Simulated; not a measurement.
# PaF2 (fluorite): from the first guess to the electronic structure

What volume does PaF2 (fluorite) take, and is it a metal or an insulator at this level? The pressure is brought towards zero step by step, and the electronic structure follows. The start comes from a prototype table, not from a measured structure.

Method: DFT PBEsol, scalar-relativistic, plane waves, PAW.

1 further run of the same task is left out (set aside as unsound or not needed).

## (1) Starting point

It takes space group Fm-3m (No. 225, cubic). Conventional cell: a = 6.127 Å, b = 6.127 Å, c = 6.127 Å, α = 90.00°, β = 90.00°, γ = 90.00°. Pa (site symmetry m-3m) is surrounded by 8 F at 2.65 Å. F (site symmetry -43m) is surrounded by 4 Pa at 2.65 Å.

As a file:

```xyz
3
Lattice="0.0000 3.0635 3.0635 3.0635 0.0000 3.0635 3.0635 3.0635 0.0000" Properties=species:S:1:pos:R:3 pbc="T T T"
Pa    0.0000    0.0000    0.0000
F     1.5317    1.5317    1.5317
F     4.5952    4.5952    4.5952
```

The moments start at Pa 2.00 μB.

## (2) At the starting volume (PBEsol, 6×6×6 mesh)

input.yaml reads:

```yaml
crystal:
  lattice:
    - [0.0, 3.0634656791, 3.0634656791]
    - [3.0634656791, 0.0, 3.0634656791]
    - [3.0634656791, 3.0634656791, 0.0]
  atoms:
    - { symbol: Pa, position: [0.0, 0.0, 0.0], spin: 2.0 }
    - { symbol: F, position: [0.25, 0.25, 0.25] }
    - { symbol: F, position: [0.75, 0.75, 0.75] }
basis:
  ecutwfc: 420
  ecutrho_ratio: 4
kpoints:
  mp_grid: { grid: [6, 6, 6] }
hamiltonian:
  xc: pbesol
scf:
  occupations: { method: gaussian, width: 0.05 }
output:
  forces: true
  stress: true
  eigenvalues: true
  populations: true
magnetization:
  spin_polarized: true
```

Command:

```console
$ dft run input.yaml --threads 4 --pin off --max-ram 4096MiB --backend cpu --events-out ev --progress --plain --runs-dir out
```

The program printed:

```text
Warning: RAYON_NUM_THREADS=4 ignored (pool sized by the plan → 4); use --threads N
Pa: projections on atomic orbitals take those of the free atom [Xe 4f14 5d10] 5f2 6s2 6p6 6d1 7s2, of charge +0.00 (hamiltonian.pseudopotentials.projection_atoms); the dataset's partial waves leave at most 6.5e-5 of an orbital's norm unspanned inside its sphere
band count auto-derived: 23 (N_el = 27.0; filled up to band 14; 19 by the electrons, moments and atoms)
Engine: dft, x86_64-unknown-linux-gnu
Pseudopotentials: kind: paw
Pseudopotential: Pa, paw, valence charge 13, recommended cutoff 420 eV (normal), Pa.paw
Pseudopotential: F, paw, valence charge 7, recommended cutoff 420 eV (normal), F.paw
Functional definition: PBEsol
  exchange = pbesol_x
  correlation = pbesol_c
Crystal: 3 atoms, lattice volume = 57.500 Å³
Basis set: ecut = 420 eV, 1139 PW (Γ), exchange–correlation on 60×60×60 points (8 copies of the dense FFT grid, shifted against one another)
Bands: 23, of which v1, the nominal top of the filled ones, is band 14 counted from 1 (13 counted from 0)
Symmetry: 48 space group operations
Space group: Fm-3m (ITA 225), of the structure as read, at distance tolerance 3.9e-5 Å
Magnetic group: BNS 225.116 (UNI 1618), of the structure as read, at distance tolerance 3.9e-5 Å
k-points: 16 of 216
Non-local potential: Pa, projectors of the file, l = 0: 3, l = 1: 2, l = 2: 2, l = 3: 3
Non-local potential: F, projectors of the file, l = 0: 2, l = 1: 2, l = 2: 1
PAW form: soft (Blöchl's): semilocal exchange-correlation on the pseudo side does not see the compensation charge
PAW frozen core: Pa, regenerated for the run's functional, and the local potential with it (the file was generated under x = pbe(κ = 0.804, μ = 0.2195149727645171), c = pbe(β = 0.06672455060314922))
PAW frozen core: F, regenerated for the run's functional, and the local potential with it (the file was generated under x = pbe(κ = 0.804, μ = 0.2195149727645171), c = pbe(β = 0.06672455060314922))
PAW one-centre angular grid: Pa, 590 points (default); XC on 64 Gauss nodes
PAW one-centre angular grid: F, 110 points (default); XC on 64 Gauss nodes
Initial density: superposition of atomic densities (chi_scale 0.1, normalization cell, long waves kept (reshape's long-wave potential 0.00 eV rms))
Starting moments: Σ|m| = 2 μB on 1 of 3 sites
Initial wavefunctions: pseudopotential atomic-orbital guess
Functional: x = pbesol(κ = 0.804, μ = 0.12345679012345678), c = pbesol(β = 0.046)
SCF iter   1: F=—  HF=-15071.357150 eV  |F-HF|=—  |Δ(HF+E_count)|=         —  Δρ=1.03e-1 (↑1.03e-1 ↓9.23e-2)  dr2=2.07e1  dr2_m=5.89e-2  M=2.113 μB ∫|m|=2.210 μB  β_m=0.30  ethr=3.10e-3  ⟨swp⟩=6.0  Hψ=2995  notcnv=0
Mixer restart at iter 1: flushing history
preconditioner: auto → Kerker (q_TF=auto, 2.405 Å⁻¹)  [metal: Δε(μ)=0.003 eV  Ē_g=12.632 eV  σ=0.050 eV  W_gap=0.03  n_scr=14 (ndim 8)  ℏωp=24.5 eV  f_vac=0.000  D(μ)=14.51/eV (n_scr^D=306)]
spin=Collinear: Kerker preconditioning applied to the charge; magnetization (m = ρ↑ − ρ↓) channel mixes plain (no charge-response kernel on spin).
SCF iter   2: F=—  HF=-15068.588295 eV  |F-HF|=—  |Δ(HF+E_count)|=    2.77e0  Δρ=3.58e-2 (↑3.58e-2 ↓2.35e-2)  dr2=3.22e0  dr2_m=4.99e-2  M=2.012 μB ∫|m|=2.051 μB  β_m=0.36  ethr=3.10e-3  ⟨swp⟩=2.3  Hψ=1636  notcnv=0  defer=69
SCF iter   3: F=—  HF=-15068.719382 eV  |F-HF|=—  |Δ(HF+E_count)|=   1.31e-1  Δρ=2.33e-2 (↑2.33e-2 ↓1.23e-2)  dr2=1.20e0  dr2_m=2.94e-2  M=2.018 μB ∫|m|=2.033 μB  β_m=0.68  ethr=3.10e-3  ⟨swp⟩=2.8  Hψ=1503  notcnv=0  defer=67
SCF iter   4: F=—  HF=-15068.818648 eV  |F-HF|=—  |Δ(HF+E_count)|=   9.93e-2  Δρ=6.05e-3 (↑6.05e-3 ↓3.73e-3)  dr2=2.60e-2  dr2_m=4.44e-3  M=2.193 μB ∫|m|=2.194 μB  β_m=0.84  ethr=3.10e-3  ⟨swp⟩=3.4  Hψ=1842  notcnv=0  defer=65
SCF iter   5: F=—  HF=-15068.857227 eV  |F-HF|=—  |Δ(HF+E_count)|=   3.86e-2  Δρ=1.36e-3 (↑1.36e-3 ↓1.13e-3)  dr2=2.02e-3  dr2_m=2.84e-4  M=2.173 μB ∫|m|=2.174 μB  β_m=0.92  ethr=9.64e-5  ⟨swp⟩=2.8  Hψ=1631  notcnv=0  defer=63
SCF iter   6: F=—  HF=-15068.861732 eV  |F-HF|=—  |Δ(HF+E_count)|=   4.50e-3  Δρ=9.67e-4 (↑9.67e-4 ↓2.97e-4)  dr2=6.52e-4  dr2_m=1.14e-4  M=2.160 μB ∫|m|=2.162 μB  β_m=0.96  ethr=7.50e-6  ⟨swp⟩=2.5  Hψ=1264  notcnv=0  defer=63
SCF iter   7: F=—  HF=-15068.864033 eV  |F-HF|=—  |Δ(HF+E_count)|=   2.30e-3  Δρ=2.18e-4 (↑2.18e-4 ↓1.39e-4)  dr2=1.14e-4  dr2_m=4.18e-6  M=2.143 μB ∫|m|=2.144 μB  β_m=0.98  ethr=2.42e-6  ⟨swp⟩=2.0  Hψ=1409  notcnv=0  defer=63
SCF iter   8: F=—  HF=-15068.864091 eV  |F-HF|=—  |Δ(HF+E_count)|=   5.79e-5  Δρ=8.11e-5 (↑8.11e-5 ↓7.35e-5)  dr2=1.91e-5  dr2_m=1.13e-6  M=2.137 μB ∫|m|=2.138 μB  β_m=0.99  ethr=4.23e-7  ⟨swp⟩=2.1  Hψ=1097  notcnv=0  defer=63
SCF iter   9: F=—  HF=-15068.864097 eV  |F-HF|=—  |Δ(HF+E_count)|=   6.03e-6  Δρ=4.13e-5 (↑4.13e-5 ↓1.20e-5)  dr2=1.63e-6  dr2_m=1.74e-7  M=2.131 μB ∫|m|=2.132 μB  β_m=1.00  ethr=7.08e-8  ⟨swp⟩=2.0  Hψ=1187  notcnv=0  defer=63
SCF iter  10: F=—  HF=-15068.864100 eV  |F-HF|=—  |Δ(HF+E_count)|=   3.37e-6  Δρ=8.34e-6 (↑8.34e-6 ↓2.85e-6)  dr2=6.41e-8  dr2_m=9.92e-9  M=2.132 μB ∫|m|=2.133 μB  β_m=1.00  ethr=6.04e-9  ⟨swp⟩=2.0  Hψ=1188  notcnv=0  defer=63
SCF iter  11: F=—  HF=-15068.864100 eV  |F-HF|=—  |Δ(HF+E_count)|=   2.25e-9  Δρ=3.87e-6 (↑3.87e-6 ↓1.51e-6)  dr2=1.31e-8  dr2_m=2.20e-9  M=2.132 μB ∫|m|=2.133 μB  β_m=0.93  ethr=2.37e-10  ⟨swp⟩=2.0  Hψ=1188  notcnv=0  defer=63
iter 12 did not close the SCF: its close was put off for a magnetic moment that had not settled (scf_convergence_deferred on its scf_iter line)
SCF iter  12: F=-15068.864100 eV  HF=-15068.864100 eV  |F-HF|=4.94e-8  |Δ(HF+E_count)|=   3.02e-8  Δρ=8.85e-6 (↑8.85e-6 ↓2.36e-6)  dr2=6.84e-8  dr2_m=1.21e-8  M=2.131 μB ∫|m|=2.133 μB  β_m=0.96  ethr=4.86e-11  ⟨swp⟩=7.4  Hψ=3142  notcnv=0
SCF iter  13: F=-15068.864100 eV  HF=-15068.864100 eV  |F-HF|=1.13e-8  |Δ(HF+E_count)|=   4.39e-9  Δρ=4.18e-6 (↑4.18e-6 ↓1.24e-6)  dr2=1.56e-8  dr2_m=2.72e-9  M=2.131 μB ∫|m|=2.133 μB  ethr=4.86e-11  ⟨swp⟩=1.7  Hψ=1738  notcnv=0
SCF 1 converged in 13 iterations: F = -15068.864100 eV  dr2 = 1.56e-8
SCF converged after 13 iterations
Magnetization: 2.1314 μB (14.5657 up, 12.4343 down)
Absolute magnetization: 2.1330 μB (∫|ρ↑−ρ↓|, with the PAW one-centre terms)
Spin contamination: 0.0018 ħ² per cell (⟨S²⟩ above its minimum at these occupations)
Per-site moments (μB) at R_I (Å): [(1.5228701722209081, 1.0943786294604683), (0.030625853320930114, 1.0943786294604683), (0.030625853320930176, 1.0943786294604683)]
Free energy (F): -15068.864100 eV
Harris-Foulkes:  -15068.864100 eV  (|F-HF|=1.13e-8)
Internal energy: -15068.852405 eV  (E = F + TS)
E sigma→0 (E₀):  -15068.858252 eV
Entropy (-TS):   -0.011695 eV (-3.898 meV/atom)
Fermi energy:    11.570761 eV
--- Per-component energies (eV) ---
  E_band       = -92.073877
  E_kinetic    = 650.379821
  E_local      = -1740.187194  (includes V_loc(G=0)·N_el)
  E_nonlocal   = 362.831348
  E_hartree    = 627.548788
  E_xc         = -380.435916
  E_vxc        = -367.857029  (∫ρ·V_xc dr)
  E_paw        = -12682.199605  (= ΣΔE_a)
  E_vpaw       = -252.344422  (= ΣTr[D̂ρ^β])
  E_aug_tail   = 0.004003  (compensation charges beyond the density's cutoff)
  E_ewald      = -1907.036298
  E_core_change = 0.242648  (= ΣΔE_core)
  E_smearing   = -0.011695  (= −TS)
  E_closure    = 0.000000  (closes the sum)
  Σ components = -15068.864100   (vs F -15068.864100, Δ=0.00e0)
--- Forces (eV/Å), atoms counted from 1 ---
  atom   1  Pa    -0.00000000     0.00000000     0.00000000
  atom   2  F      0.00000000    -0.00000000     0.00000000
  atom   3  F     -0.00000000    -0.00000000    -0.00000000
  max |Σ_I F_I| component: 9.25e-18 eV/Å
--- Stress (GPa, compression-positive) ---
      -13.789833      -0.000000       0.000000
       -0.000000     -13.789833       0.000000
        0.000000       0.000000     -13.789833
  P = ⅓ Tr σ = -13.7898 GPa (-137.898 kbar)
--- Band table (eV; the first three rows and the last of 32) ---
  k-point 0 ↑: bands = ["-31.5690", "-14.8163", "-14.5153", "-8.1945", "-8.1945", "-8.1945", "2.5877", "2.5877", "2.5877", "4.0693", "4.0693", "4.0693", "9.4805", "11.7629", "11.7629", "11.7629", "11.9319", "11.9319", "11.9319", "12.1372", "12.5075", "12.5075", "15.0073"]
  k-point 1 ↑: bands = ["-31.5636", "-14.8456", "-14.5460", "-8.2164", "-8.2164", "-8.1736", "2.6998", "2.6998", "2.8425", "3.8298", "4.0192", "4.0192", "10.1947", "11.6491", "11.6491", "11.7672", "11.7988", "11.9476", "11.9476", "12.1427", "12.5984", "12.5984", "14.7078"]
  k-point 2 ↑: bands = ["-31.5530", "-14.8801", "-14.6330", "-8.2596", "-8.2596", "-8.1248", "2.9278", "2.9278", "3.3677", "3.4770", "3.9225", "3.9225", "11.2337", "11.5249", "11.5249", "11.7760", "11.8687", "11.9993", "11.9993", "12.2029", "12.6348", "12.6348", "14.2387"]
  k-point 15 ↓: bands = ["-30.5832", "-14.8572", "-14.7065", "-7.6136", "-7.4738", "-7.2120", "2.6779", "3.4796", "3.7365", "3.8616", "3.9669", "4.0566", "11.3397", "12.4922", "12.5031", "12.6665", "12.6885", "12.7745", "12.9393", "12.9649", "13.4328", "14.1583", "14.5710"]
--- Löwdin populations: 3 sites ---
  site symbol       q [e]    m [muB]
     0     Pa     12.2117     2.0953
     1      F      7.3592     0.0085
     2      F      7.3592     0.0085
  spilling = 0.002588 (of n_electrons = 27.000000)
```

Run time: 0.91 s. Hardware: 4 threads of AMD EPYC 9R45 (Zen 5), shared host; peak memory 0.46 GiB.

This gives: volume 19.167 Å³/atom, pressure -13.79 GPa, metallic, moments in the atoms' spheres Pa 1.52 μB.

## (3) Volume 18.208 Å³/atom (PBEsol, 6×6×6 mesh)

input.yaml: that of step 2 with these lines changed.

```diff
@@ -2,7 +2,7 @@
   lattice:
-    - [0.0, 3.0634656791, 3.0634656791]
-    - [3.0634656791, 0.0, 3.0634656791]
-    - [3.0634656791, 3.0634656791, 0.0]
+    - [0.0, 3.0115324993, 3.0115324993]
+    - [3.0115324993, 0.0, 3.0115324993]
+    - [3.0115324993, 3.0115324993, 0.0]
   atoms:
-    - { symbol: Pa, position: [0.0, 0.0, 0.0], spin: 2.0 }
+    - { symbol: Pa, position: [0.0, 0.0, 0.0], spin: 1.68 }
     - { symbol: F, position: [0.25, 0.25, 0.25] }
```

Command:

```console
$ dft run input.yaml --threads 4 --pin off --max-ram 4096MiB --backend cpu --events-out ev --progress --plain --runs-dir out
```

The program printed:

```text
Warning: RAYON_NUM_THREADS=4 ignored (pool sized by the plan → 4); use --threads N
Pa: projections on atomic orbitals take those of the free atom [Xe 4f14 5d10] 5f2 6s2 6p6 6d1 7s2, of charge +0.00 (hamiltonian.pseudopotentials.projection_atoms); the dataset's partial waves leave at most 6.5e-5 of an orbital's norm unspanned inside its sphere
band count auto-derived: 23 (N_el = 27.0; filled up to band 14; 19 by the electrons, moments and atoms)
Engine: dft, x86_64-unknown-linux-gnu
Pseudopotentials: kind: paw
Pseudopotential: Pa, paw, valence charge 13, recommended cutoff 420 eV (normal), Pa.paw
Pseudopotential: F, paw, valence charge 7, recommended cutoff 420 eV (normal), F.paw
Functional definition: PBEsol
  exchange = pbesol_x
  correlation = pbesol_c
Crystal: 3 atoms, lattice volume = 54.625 Å³
Basis set: ecut = 420 eV, 1067 PW (Γ), exchange–correlation on 60×60×60 points (8 copies of the dense FFT grid, shifted against one another)
Bands: 23, of which v1, the nominal top of the filled ones, is band 14 counted from 1 (13 counted from 0)
Symmetry: 48 space group operations
Space group: Fm-3m (ITA 225), of the structure as read, at distance tolerance 3.8e-5 Å
Magnetic group: BNS 225.116 (UNI 1618), of the structure as read, at distance tolerance 3.8e-5 Å
k-points: 16 of 216
Non-local potential: Pa, projectors of the file, l = 0: 3, l = 1: 2, l = 2: 2, l = 3: 3
Non-local potential: F, projectors of the file, l = 0: 2, l = 1: 2, l = 2: 1
PAW form: soft (Blöchl's): semilocal exchange-correlation on the pseudo side does not see the compensation charge
PAW frozen core: Pa, regenerated for the run's functional, and the local potential with it (the file was generated under x = pbe(κ = 0.804, μ = 0.2195149727645171), c = pbe(β = 0.06672455060314922))
PAW frozen core: F, regenerated for the run's functional, and the local potential with it (the file was generated under x = pbe(κ = 0.804, μ = 0.2195149727645171), c = pbe(β = 0.06672455060314922))
PAW one-centre angular grid: Pa, 590 points (default); XC on 64 Gauss nodes
PAW one-centre angular grid: F, 110 points (default); XC on 64 Gauss nodes
Initial density: superposition of atomic densities (chi_scale 0.1, normalization cell, long waves kept (reshape's long-wave potential 0.00 eV rms))
Starting moments: Σ|m| = 1.68 μB on 1 of 3 sites
Initial wavefunctions: pseudopotential atomic-orbital guess
Functional: x = pbesol(κ = 0.804, μ = 0.12345679012345678), c = pbesol(β = 0.046)
SCF iter   1: F=—  HF=-15071.545411 eV  |F-HF|=—  |Δ(HF+E_count)|=         —  Δρ=9.96e-2 (↑9.96e-2 ↓9.39e-2)  dr2=1.92e1  dr2_m=1.44e-2  M=1.552 μB ∫|m|=1.650 μB  β_m=0.30  ethr=3.10e-3  ⟨swp⟩=6.0  Hψ=3021  notcnv=0
Mixer restart at iter 1: flushing history
preconditioner: auto → Kerker (q_TF=auto, 2.426 Å⁻¹)  [metal: Δε(μ)=0.013 eV  Ē_g=12.813 eV  σ=0.050 eV  W_gap=0.15  n_scr=14 (ndim 8)  ℏωp=25.1 eV  f_vac=0.000  D(μ)=13.39/eV (n_scr^D=282)]
spin=Collinear: Kerker preconditioning applied to the charge; magnetization (m = ρ↑ − ρ↓) channel mixes plain (no charge-response kernel on spin).
SCF iter   2: F=—  HF=-15068.904822 eV  |F-HF|=—  |Δ(HF+E_count)|=    2.64e0  Δρ=3.43e-2 (↑3.43e-2 ↓2.65e-2)  dr2=3.20e0  dr2_m=2.55e-2  M=1.591 μB ∫|m|=1.634 μB  β_m=0.37  ethr=3.10e-3  ⟨swp⟩=2.2  Hψ=1633  notcnv=0  defer=68
SCF iter   3: F=—  HF=-15069.009876 eV  |F-HF|=—  |Δ(HF+E_count)|=   1.05e-1  Δρ=2.18e-2 (↑2.18e-2 ↓1.28e-2)  dr2=1.10e0  dr2_m=1.82e-2  M=1.667 μB ∫|m|=1.689 μB  β_m=0.68  ethr=3.10e-3  ⟨swp⟩=2.9  Hψ=1541  notcnv=0  defer=71
SCF iter   4: F=—  HF=-15069.066567 eV  |F-HF|=—  |Δ(HF+E_count)|=   5.67e-2  Δρ=5.05e-3 (↑5.05e-3 ↓3.71e-3)  dr2=2.41e-2  dr2_m=1.63e-3  M=1.914 μB ∫|m|=1.915 μB  β_m=0.84  ethr=3.10e-3  ⟨swp⟩=3.3  Hψ=1808  notcnv=0  defer=62
SCF iter   5: F=—  HF=-15069.092981 eV  |F-HF|=—  |Δ(HF+E_count)|=   2.64e-2  Δρ=1.44e-3 (↑1.44e-3 ↓9.53e-4)  dr2=1.36e-3  dr2_m=3.05e-4  M=1.893 μB ∫|m|=1.895 μB  β_m=0.92  ethr=8.94e-5  ⟨swp⟩=2.6  Hψ=1568  notcnv=0  defer=62
SCF iter   6: F=—  HF=-15069.097996 eV  |F-HF|=—  |Δ(HF+E_count)|=   5.01e-3  Δρ=1.39e-3 (↑1.39e-3 ↓5.10e-4)  dr2=7.56e-4  dr2_m=3.85e-4  M=1.859 μB ∫|m|=1.861 μB  β_m=0.96  ethr=5.03e-6  ⟨swp⟩=2.0  Hψ=1471  notcnv=0  defer=62
SCF iter   7: F=—  HF=-15069.100540 eV  |F-HF|=—  |Δ(HF+E_count)|=   2.54e-3  Δρ=6.12e-4 (↑5.20e-4 ↓6.12e-4)  dr2=2.63e-4  dr2_m=1.24e-4  M=1.784 μB ∫|m|=1.786 μB  β_m=0.98  ethr=2.80e-6  ⟨swp⟩=2.1  Hψ=1412  notcnv=0  defer=62
SCF iter   8: F=—  HF=-15069.100869 eV  |F-HF|=—  |Δ(HF+E_count)|=   3.29e-4  Δρ=4.80e-4 (↑4.80e-4 ↓3.46e-4)  dr2=8.68e-5  dr2_m=7.07e-5  M=1.732 μB ∫|m|=1.734 μB  β_m=0.99  ethr=9.75e-7  ⟨swp⟩=2.4  Hψ=1110  notcnv=0  defer=62
SCF iter   9: F=—  HF=-15069.101052 eV  |F-HF|=—  |Δ(HF+E_count)|=   1.82e-4  Δρ=1.77e-4 (↑1.77e-4 ↓4.54e-5)  dr2=2.93e-5  dr2_m=3.95e-6  M=1.639 μB ∫|m|=1.642 μB  β_m=1.00  ethr=3.22e-7  ⟨swp⟩=2.4  Hψ=1391  notcnv=0  defer=62
SCF iter  10: F=—  HF=-15069.101081 eV  |F-HF|=—  |Δ(HF+E_count)|=   2.92e-5  Δρ=4.39e-5 (↑4.39e-5 ↓4.32e-5)  dr2=1.18e-6  dr2_m=6.13e-7  M=1.650 μB ∫|m|=1.653 μB  β_m=1.00  ethr=1.08e-7  ⟨swp⟩=2.0  Hψ=1186  notcnv=0  defer=62
SCF iter  11: F=—  HF=-15069.101083 eV  |F-HF|=—  |Δ(HF+E_count)|=   2.62e-6  Δρ=1.08e-5 (↑1.00e-5 ↓1.08e-5)  dr2=1.51e-7  dr2_m=2.58e-8  M=1.642 μB ∫|m|=1.645 μB  β_m=1.00  ethr=4.37e-9  ⟨swp⟩=2.0  Hψ=1186  notcnv=0  defer=62
SCF iter  12: F=—  HF=-15069.101084 eV  |F-HF|=—  |Δ(HF+E_count)|=   2.90e-7  Δρ=7.98e-6 (↑7.98e-6 ↓7.48e-6)  dr2=7.87e-8  dr2_m=4.88e-9  M=1.640 μB ∫|m|=1.643 μB  β_m=0.93  ethr=5.61e-10  ⟨swp⟩=2.0  Hψ=1186  notcnv=0  defer=62
SCF iter  13: F=—  HF=-15069.101084 eV  |F-HF|=—  |Δ(HF+E_count)|=   2.08e-8  Δρ=3.73e-6 (↑3.73e-6 ↓1.63e-6)  dr2=4.46e-9  dr2_m=3.38e-9  M=1.639 μB ∫|m|=1.642 μB  β_m=0.97  ethr=2.91e-10  ⟨swp⟩=2.4  Hψ=1188  notcnv=0  defer=62
SCF iter  14: F=-15069.101084 eV  HF=-15069.101084 eV  |F-HF|=2.06e-10  |Δ(HF+E_count)|=   1.08e-8  Δρ=5.14e-7 (↑4.26e-7 ↓5.14e-7)  dr2=4.16e-11  dr2_m=9.29e-11  M=1.638 μB ∫|m|=1.641 μB  ethr=1.65e-11  ⟨swp⟩=8.0  Hψ=3289  notcnv=0
SCF 1 converged in 14 iterations: F = -15069.101084 eV  dr2 = 4.16e-11
SCF converged after 14 iterations
Magnetization: 1.6383 μB (14.3192 up, 12.6808 down)
Absolute magnetization: 1.6413 μB (∫|ρ↑−ρ↓|, with the PAW one-centre terms)
Spin contamination: 0.0049 ħ² per cell (⟨S²⟩ above its minimum at these occupations)
Per-site moments (μB) at R_I (Å): [(1.2573397503863313, 1.0758262550954498), (0.01598814694602887, 1.0758262550954498), (0.015988146946028875, 1.0758262550954498)]
Free energy (F): -15069.101084 eV
Harris-Foulkes:  -15069.101084 eV  (|F-HF|=2.06e-10)
Internal energy: -15069.088565 eV  (E = F + TS)
E sigma→0 (E₀):  -15069.094824 eV
Entropy (-TS):   -0.012519 eV (-4.173 meV/atom)
Fermi energy:    12.227797 eV
--- Per-component energies (eV) ---
  E_band       = -77.868579
  E_kinetic    = 651.721086
  E_local      = -1688.517900  (includes V_loc(G=0)·N_el)
  E_nonlocal   = 360.736731
  E_hartree    = 609.039862
  E_xc         = -381.477265
  E_vxc        = -369.198065  (∫ρ·V_xc dr)
  E_paw        = -12680.915050  (= ΣΔE_a)
  E_vpaw       = -250.694170  (= ΣTr[D̂ρ^β])
  E_aug_tail   = 0.004021  (compensation charges beyond the density's cutoff)
  E_ewald      = -1939.922697
  E_core_change = 0.242648  (= ΣΔE_core)
  E_smearing   = -0.012519  (= −TS)
  E_closure    = -0.000000  (closes the sum)
  Σ components = -15069.101084   (vs F -15069.101084, Δ=0.00e0)
--- Forces (eV/Å), atoms counted from 1 ---
  atom   1  Pa    -0.00000000     0.00000000    -0.00000000
  atom   2  F     -0.00000000     0.00000000     0.00000000
  atom   3  F     -0.00000000     0.00000000     0.00000000
  max |Σ_I F_I| component: 9.25e-18 eV/Å
--- Stress (GPa, compression-positive) ---
      -12.933321       0.000000      -0.000000
        0.000000     -12.933321       0.000000
        0.000000       0.000000     -12.933321
  P = ⅓ Tr σ = -12.9333 GPa (-129.333 kbar)
--- Band table (eV; the first three rows and the last of 32) ---
  k-point 0 ↑: bands = ["-30.8946", "-14.3810", "-14.0523", "-7.4742", "-7.4742", "-7.4742", "2.9683", "2.9683", "2.9683", "4.5717", "4.5717", "4.5717", "10.3982", "12.4659", "12.4659", "12.4659", "12.6343", "12.6343", "12.6343", "12.7919", "13.3229", "13.3229", "16.0157"]
  k-point 1 ↑: bands = ["-30.8875", "-14.4188", "-14.0875", "-7.5011", "-7.5011", "-7.4489", "3.0909", "3.0909", "3.2541", "4.3247", "4.5216", "4.5216", "11.1360", "12.3457", "12.3457", "12.4707", "12.4906", "12.6506", "12.6506", "12.8006", "13.4250", "13.4250", "15.6982"]
  k-point 2 ↑: bands = ["-30.8734", "-14.4681", "-14.1864", "-7.5540", "-7.5540", "-7.3890", "3.3355", "3.3355", "3.8379", "3.9590", "4.4301", "4.4301", "11.9792", "12.2106", "12.2106", "12.4802", "12.7017", "12.7017", "12.7496", "12.8830", "13.4805", "13.4805", "15.2136"]
  k-point 15 ↓: bands = ["-30.0566", "-14.4753", "-14.2971", "-7.0960", "-6.9235", "-6.6022", "3.0564", "3.9570", "4.2243", "4.3258", "4.4232", "4.5138", "11.8260", "12.9797", "13.0202", "13.2106", "13.2248", "13.3065", "13.5017", "13.5382", "14.1871", "14.8530", "15.3901"]
--- Löwdin populations: 3 sites ---
  site symbol       q [e]    m [muB]
     0     Pa     12.2694     1.6285
     1      F      7.3308     0.0004
     2      F      7.3308     0.0004
  spilling = 0.002557 (of n_electrons = 27.000000)
```

Wall time 0.84 s (4 threads of AMD EPYC 9R45 (Zen 5), shared host); peak memory 0.46 GiB.

Result: volume 18.208 Å³/atom, pressure -12.93 GPa, metallic, moments in the atoms' spheres Pa 1.26 μB.

(Part 1 of 4 ends here.)
